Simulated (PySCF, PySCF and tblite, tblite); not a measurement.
# C₃H₇BFN: a path driven as rotation about a bond, and NMR exchange

How fast is rotation about a bond in C₃H₇BFN (`C=CB(F)NC`), and when do the exchanging lines merge?

Computed with tblite 0.8.0 (tight binding) and PySCF 2.14.0 (DFT, with response routines of our own); each step states its level. Atoms count from 0 throughout.

## Step 1: The starting structure

13 atoms, charge 0, multiplicity 1; geometry from: force field or distance geometry start.

Bonds of the start (Å): B2–F3 1.46, B2–N4 1.54, C0–C1 1.35, C0–H6 1.07, C0–H7 1.09, C1–B2 1.55, C1–H8 1.09, C5–H10 1.11, C5–H11 1.12, C5–H12 1.11, N4–C5 1.46, N4–H9 1.05.

## Step 2: GFN2-xTB relaxation, start minimum

The job: settings as JSON, then the geometry in Å.

```
{"job": {"xc": "GFN2-xTB", "basis": "xTB", "kind": "relax"}, "charge": 0, "multiplicity": 1}
C      2.458100     0.164600     0.245100
C      1.210900    -0.288700     0.018300
B      0.113200     0.594400    -0.635800
F      0.424900     1.935500    -1.114200
N     -1.293300     0.028800    -0.899600
C     -2.010600    -0.189300     0.348300
H      3.192800    -0.471900     0.704100
H      2.740700     1.183800    -0.024300
H      0.974000    -1.313400     0.317500
H     -1.178300    -0.894600    -1.378400
H     -2.122700     0.765500     0.906700
H     -1.486200    -0.940600     0.988700
H     -3.027900    -0.573500     0.139600
```

Launch:

```sh
> OMP_NUM_THREADS=1 python ens_run.py task.json out
```

One launch serves the whole session.

The program printed:

```text
step      E/eV     max force
  0    -513.33280    3.271
  1    -513.58243    2.142
  2    -513.65179    2.535
  3    -513.70984    0.564
  4    -513.72588    0.377
  5    -513.73983    0.224
  6    -513.74312    0.166
  7    -513.75033    0.155
  8    -513.75290    0.171
  9    -513.75613    0.161
 10    -513.75905    0.191
 11    -513.76243    0.175
 12    -513.76513    0.133
 13    -513.76718    0.121
 14    -513.76908    0.130
 15    -513.77161    0.181
 16    -513.77475    0.172
 17    -513.77804    0.149
 18    -513.78141    0.158
 19    -513.78579    0.225
 20    -513.79253    0.294
 21    -513.80359    0.414
 22    -513.82037    0.515
 23    -513.84446    0.575
 24    -513.88196    0.696
 25    -513.93965    1.136
 26    -513.96068    1.283
 27    -514.09212    1.382
 28    -514.19087    0.840
 29    -514.26791    0.588
 30    -514.29376    0.642
 31    -514.34104    0.674
 32    -514.40668    0.756
 33    -514.44644    0.660
 34    -514.47831    0.570
 35    -514.51506    0.426
 36    -514.54096    0.519
 37    -514.57666    0.554
 38    -514.60905    0.477
 39    -514.64106    0.452
 40    -514.65726    0.716
 41    -514.68461    0.407
 42    -514.70255    0.249
 43    -514.72327    0.233
 44    -514.72860    0.169
 45    -514.73388    0.161
 46    -514.73806    0.149
 47    -514.74099    0.191
 48    -514.74316    0.132
 49    -514.74454    0.112
 50    -514.74597    0.083
 51    -514.74807    0.108
 52    -514.75007    0.094
 53    -514.75134    0.082
 54    -514.75227    0.087
 55    -514.75310    0.059
 56    -514.75385    0.070
 57    -514.75436    0.055
 58    -514.75481    0.052
 59    -514.75539    0.061
 60    -514.75605    0.059
 61    -514.75663    0.066
 62    -514.75709    0.057
 63    -514.75749    0.047
 64    -514.75787    0.050
 65    -514.75822    0.051
 66    -514.75853    0.042
 67    -514.75888    0.046
 68    -514.75933    0.056
 69    -514.75983    0.061
 70    -514.76018    0.045
 71    -514.76032    0.026
 72    -514.76038    0.016
 73    -514.76041    0.014
 74    -514.76044    0.014
 75    -514.76046    0.009
 76    -514.76047    0.008
 77    -514.76047    0.007
 78    -514.76048    0.008
 79    -514.76049    0.010
 80    -514.76051    0.011
 81    -514.76053    0.014
 82    -514.76056    0.017
 83    -514.76061    0.023
 84    -514.76069    0.027
 85    -514.76080    0.025
 86    -514.76089    0.023
 87    -514.76095    0.017
 88    -514.76099    0.018
 89    -514.76104    0.016
 90    -514.76108    0.019
 91    -514.76111    0.017
 92    -514.76113    0.011
 93    -514.76114    0.009
 94    -514.76116    0.010
 95    -514.76117    0.013
 96    -514.76119    0.012
 97    -514.76120    0.009
 98    -514.76120    0.006
 99    -514.76121    0.004
100    -514.76121    0.003
101    -514.76121    0.003
102    -514.76121    0.003
103    -514.76121    0.004
104    -514.76122    0.005
105    -514.76122    0.007
106    -514.76123    0.009
107    -514.76124    0.009
108    -514.76125    0.009
109    -514.76126    0.011
110    -514.76128    0.012
111    -514.76129    0.009
112    -514.76130    0.008
113    -514.76130    0.004
114    -514.76131    0.004
115    -514.76131    0.003
116    -514.76131    0.003
```

Relaxing gained 1.429 eV and moved the atoms by 0.95 Å on average (rms).

## Step 3: Relaxed scan, rotation

The job: settings as JSON, then the geometry in Å.

```
{"job": {"xc": "GFN2-xTB", "basis": "xTB", "coordinate": [["t", [1, 2, 4, 5], 0.25], ["t", [1, 2, 4, 9], 0.25], ["t", [3, 2, 4, 5], 0.25], ["t", [3, 2, 4, 9], 0.25]], "kind": "drive"}, "charge": 0, "multiplicity": 1}
C      2.710208     0.277870    -0.097844
C      1.566423    -0.390488    -0.197440
B      0.161333     0.255145     0.022450
F      0.062983     1.559625     0.332281
N     -1.019353    -0.469081    -0.089055
C     -2.365175     0.029026     0.093126
H      3.674320    -0.181894    -0.252777
H      2.717700     1.327574     0.147066
H      1.611364    -1.445659    -0.445933
H     -0.987980    -1.450025    -0.319929
H     -2.317165     1.087132     0.338121
H     -2.867314    -0.501135     0.906664
H     -2.951732    -0.097606    -0.820632
```

The program printed:

```text
point  coordinate     E/eV
  0    -75.800     -514.71554
  1    -61.500     -514.58323
  2    -47.100     -514.37873
  3    -32.200     -514.12744
  4    -16.700     -513.88777
  5     -0.400     -513.74858
  6     16.600     -513.86955
  7     32.300     -514.15414
  8     47.100     -514.40100
  9     61.500     -514.59865
 10     75.700     -514.71852
 11     89.900     -514.75517
```

The highest point is number 5, 22.3 kcal/mol above the first.

## Step 4: Nudged elastic band, leg 1

The job, as its differences from that of step 3:

```diff
@@ -1,2 +1,2 @@
-{"job": {"xc": "GFN2-xTB", "basis": "xTB", "coordinate": [["t", [1, 2, 4, 5], 0.25], ["t", [1, 2, 4, 9], 0.25], ["t", [3, 2, 4, 5], 0.25], ["t", [3, 2, 4, 9], 0.25]], "kind": "drive"}, "charge": 0, "multiplicity": 1}
+{"job": {"xc": "GFN2-xTB", "basis": "xTB", "kind": "neb"}, "charge": 0, "multiplicity": 1}
 C      2.710208     0.277870    -0.097844
```

The program printed:

```text
image   E - E0 / eV
  0       0.0000
  1       0.2884
  2       1.0093
  3       0.6127
  4       0.2085
  5       0.0345
  6       0.0005
```

The highest point is number 2, 23.3 kcal/mol above the first.

## Step 5: Saddle search, leg 1

The job: settings as JSON, then the geometry in Å.

```
{"job": {"xc": "GFN2-xTB", "basis": "xTB", "kind": "saddle"}, "charge": 0, "multiplicity": 1}
C      2.554823     0.335605    -0.325836
C      1.354300    -0.240587    -0.355521
B      0.213510     0.176780     0.636607
F      0.536749     1.102430     1.540331
N     -1.139687    -0.341159     0.728614
C     -2.189647    -0.045136    -0.226626
H      3.366459     0.048393    -0.977682
H      2.766645     1.132002     0.370139
H      1.185342    -1.031470    -1.077606
H     -1.224159    -1.278428     1.092639
H     -2.150700     1.015050    -0.471093
H     -3.158296    -0.256198     0.229927
H     -2.115339    -0.617281    -1.163894
```

The program printed:

```text
step      E/eV     max force
  0    -513.75197   0.0740
  1    -513.76636   0.1216
  2    -513.77315   0.1631
  3    -513.77506   0.0449
  4    -513.77281   0.2756
  5    -513.77569   0.0441
  6    -513.77619   0.0390
  7    -513.77624   0.0103
  8    -513.77626   0.0022
lowest wavenumbers (cm-1): -281.5 63.3 136.1 176.1 201.8 322.7
```

Point group C1; 1 imaginary mode, 282i cm⁻¹, carried by H9, C5, N4, F3. Steps downhill from it reached both ends.

## Step 6: Saddle search, other pyramid

The job: settings as JSON, then the geometry in Å.

```
{"job": {"xc": "GFN2-xTB", "basis": "xTB", "kind": "saddle"}, "charge": 0, "multiplicity": 1}
C      2.490812     0.306366    -0.365580
C      1.271719    -0.224696    -0.306111
B      0.192700     0.222964     0.736027
F      0.529571     1.167779     1.606799
N     -1.164230    -0.306365     0.835968
C     -1.535817    -1.074180     2.014779
H      3.231214    -0.003670    -1.087585
H      2.789658     1.082599     0.320527
H      1.018858    -1.002118    -1.018905
H     -1.876385     0.385259     0.638711
H     -0.818897    -1.883844     2.140887
H     -2.524390    -1.507123     1.862630
H     -1.550471    -0.480895     2.941149
```

The program printed:

```text
step      E/eV     max force
  0    -513.81074   0.4462
  1    -513.82531   0.0417
  2    -513.82538   0.0198
  3    -513.82547   0.0114
  4    -513.82548   0.0042
lowest wavenumbers (cm-1): -261.6 65.8 147.7 172.3 193.2 300.7
```

Point group C1; 1 imaginary mode, 262i cm⁻¹, carried by H9, C5, N4, F3. Steps downhill from it reached both ends.

## Step 7: Shieldings, start: B3LYP/pcSseg-1

The job: settings as JSON, then the geometry in Å.

```
{"job": {"kind": "nmr", "xc": "B3LYP", "basis": "pcSseg-1", "pop": false}, "charge": 0, "multiplicity": 1}
C      2.710208     0.277870    -0.097844
C      1.566423    -0.390488    -0.197440
B      0.161333     0.255145     0.022450
F      0.062983     1.559625     0.332281
N     -1.019353    -0.469081    -0.089055
C     -2.365175     0.029026     0.093126
H      3.674320    -0.181894    -0.252777
H      2.717700     1.327574     0.147066
H      1.611364    -1.445659    -0.445933
H     -0.987980    -1.450025    -0.319929
H     -2.317165     1.087132     0.338121
H     -2.867314    -0.501135     0.906664
H     -2.951732    -0.097606    -0.820632
```

The program printed:

```text
coarse grid: 10832 points
cycle   1  E = -297.9313791335  dE =  5.575e-01  |g| = 6.124e-01  |ddm| = 3.029e+00
cycle   2  E = -297.8899697874  dE =  4.141e-02  |g| = 8.261e-01  |ddm| = 9.456e-01
cycle   3  E = -298.0046862677  dE = -1.147e-01  |g| = 8.275e-02  |ddm| = 5.374e-01
cycle   4  E = -298.0059095226  dE = -1.223e-03  |g| = 2.524e-02  |ddm| = 6.797e-02
cycle   5  E = -298.0060358129  dE = -1.263e-04  |g| = 6.165e-03  |ddm| = 1.880e-02
cycle   6  E = -298.0060420922  dE = -6.279e-06  |g| = 3.121e-03  |ddm| = 5.546e-03
final grid: 105032 points
cycle   7  E = -298.0501858373  dE = -3.539e-05  |g| = 9.162e-03  |ddm| = 1.944e-02
cycle   8  E = -298.0501630709  dE =  2.277e-05  |g| = 1.381e-02  |ddm| = 1.351e-02
cycle   9  E = -298.0502036830  dE = -4.061e-05  |g| = 1.438e-03  |ddm| = 8.486e-03
cycle  10  E = -298.0502041173  dE = -4.344e-07  |g| = 2.171e-04  |ddm| = 9.986e-04
cycle  11  E = -298.0502041225  dE = -5.163e-09  |g| = 1.324e-04  |ddm| = 2.008e-04
cycle  12  E = -298.0502041264  dE = -3.921e-09  |g| = 2.682e-05  |ddm| = 1.043e-04
cycle  13  E = -298.0502041266  dE = -1.614e-10  |g| = 9.959e-06  |ddm| = 2.260e-05
converged SCF energy = -298.0502041266

GIAO shielding tensors (ppm)
atom      isotropic    diamagn.    paramagn.     s11        s22        s33       span
  0 C       39.886     252.843    -212.957    -88.816     43.117    165.356    254.172
  1 C       42.187     259.345    -217.158    -78.604     40.312    164.852    243.456
  2 B       71.485     194.337    -122.852     41.203     85.347     87.904     46.701
  3 F      314.105     473.364    -159.260    181.124    281.931    479.260    298.136
  4 N      168.620     322.661    -154.041    101.336    196.579    207.945    106.609
  5 C      151.749     241.626     -89.878    126.291    148.742    180.214     53.923
  6 H       25.672      28.786      -3.113     22.650     25.366     29.000      6.350
  7 H       25.510      31.892      -6.381     22.031     24.756     29.744      7.712
  8 H       25.959      32.950      -6.991     22.954     25.331     29.592      6.638
  9 H       28.999      34.401      -5.402     21.707     30.283     35.005     13.298
 10 H       28.233      29.066      -0.833     23.887     28.601     32.212      8.325
 11 H       29.077      27.574       1.503     24.170     27.245     35.817     11.647
 12 H       29.077      27.503       1.574     24.169     27.246     35.817     11.648
```

Run time: 9.4 s. Hardware: 1 thread of AMD EPYC 7R13, shared host; peak memory 0.65 GiB.

This run: HOMO -7.05 eV, LUMO -0.68 eV; dipole 2.23 D.

[end of part 1 of 2]
